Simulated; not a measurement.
# CrGe3: a trial structure relaxed

The task: take a trial cell of CrGe3 to zero force and stress.

Method: DFT PBE, scalar-relativistic, plane waves, PAW.

### 1 The structure to begin with

The structure is tetragonal, space group P4/mmm (No. 123). The conventional cell has a = 4.068 Å, b = 4.068 Å, c = 3.968 Å, α = 90.00°, β = 90.00°, γ = 90.00°. Cr (site symmetry 4/mmm) is surrounded by 12 Ge at 2.84 to 2.88 Å. Around Ge (site symmetry mmm) lie 4 Cr at 2.84 Å and 8 Ge at 2.84 to 2.88 Å. Ge (site symmetry 4/mmm) is surrounded by 8 Ge at 2.84 Å and 4 Cr at 2.88 Å.

Coordinates:

```
CELL_PARAMETERS angstrom
4.06758 0.00000 0.00000
0.00000 4.06758 0.00000
0.00000 0.00000 3.96799
ATOMIC_POSITIONS crystal
Cr 0.00000 0.00000 0.00000
Ge 0.00000 0.50000 0.50000
Ge 0.50000 0.00000 0.50000
Ge 0.50000 0.50000 0.00000
```

Recipe of the guess: species swapped into a database cell of ZrCd3 (P4/mmm, No. 123), with Cr on the Zr sites and Ge on the Cd sites. The dimensions are guesses.

### 2 A first look at the guess

File input.yaml:

```yaml
crystal:
  lattice:
    - [4.06757786, 0.0, 0.0]
    - [0.0, 4.06757786, 0.0]
    - [0.0, 0.0, 3.96798671]
  atoms:
    - { symbol: Cr, position: [0.0, 0.0, 0.0], spin: 3.0 }
    - { symbol: Ge, position: [0.0, 0.5, 0.5] }
    - { symbol: Ge, position: [0.5, 0.0, 0.5] }
    - { symbol: Ge, position: [0.5, 0.5, 0.0] }
basis:
  ecutwfc: 420
kpoints:
  mp_grid: { grid: [4, 4, 4] }
hamiltonian:
  xc: pbe
scf:
  occupations: { method: gaussian, width: 0.1 }
  lower_state_search: "off"
output:
  forces: true
  stress: true
  eigenvalues: true
  populations: true
magnetization:
  spin_polarized: true
```

Run with:

```bash
> dft run input.yaml --threads 1 --pin off --max-ram 2560MiB --backend cpu --events-out ev --progress --plain --runs-dir out
```

The log of the run, cut to the lines that bear on the results:

```text
[...]
SCF converged after 12 iterations
Magnetization: 3.4847 μB (29.7423 up, 26.2577 down)
Absolute magnetization: 3.7888 μB (∫|ρ↑−ρ↓|, with the PAW one-centre terms)
Spin contamination: 0.1922 ħ² per cell (⟨S²⟩ above its minimum at these occupations)
Per-site moments (μB) at R_I (Å): [(3.3365669945854206, 1.1720029564431134), (-0.021279268747225803, 1.1720029564431134), (-0.021279268747227315, 1.1720029564431134), (-0.0255192888106199, 1.1720029564431134)]
Free energy (F): -16261.250315 eV
[...]
E sigma→0 (E₀):  -16261.248086 eV
Entropy (-TS):   -0.004457 eV (-1.114 meV/atom)
Fermi energy:    13.411149 eV
[...]
--- Forces (eV/Å), atoms counted from 1 ---
  atom   1  Cr    -0.00000000    -0.00000000     0.00000000
  atom   2  Ge     0.00000000     0.00000000     0.00000000
  atom   3  Ge    -0.00000000     0.00000000     0.00000000
  atom   4  Ge     0.00000000     0.00000000     0.00000000
[...]
--- Stress (GPa, compression-positive) ---
        4.045799       0.000000       0.000000
        0.000000       4.045799       0.000000
        0.000000       0.000000       6.065440
  P = ⅓ Tr σ = 4.7190 GPa (47.190 kbar)
--- Band table (eV; the first three rows and the last of 36) ---
[...]
--- Löwdin populations: 4 sites ---
  site symbol       q [e]    m [muB]
     0     Cr     13.4962     3.6041
     1     Ge     14.1152    -0.0470
     2     Ge     14.1152    -0.0470
     3     Ge     14.1008    -0.0502
  spilling = 0.003083 (of n_electrons = 56.000000)
```

It took 15 s on 1 thread of Intel Xeon at 2.50GHz (Skylake/Cascade Lake), shared host; peak memory 0.4 GiB.

By site:

```
atom  moment in the atom's sphere (μB)  Löwdin electrons
 Cr1                              3.34             13.50
 Ge2                             -0.02             14.12
 Ge3                             -0.02             14.12
 Ge4                             -0.03             14.10
```

The Löwdin counts miss 0.17 of the 56 electrons, which the atomic orbitals do not span, so they are no charges.

The probe gives pressure 4.7 GPa, largest force 0.00 eV/Å, gap on this mesh none (metal). A guess like this is first relaxed loosely on the coarse mesh.

(Part 1 of 3 ends here.)
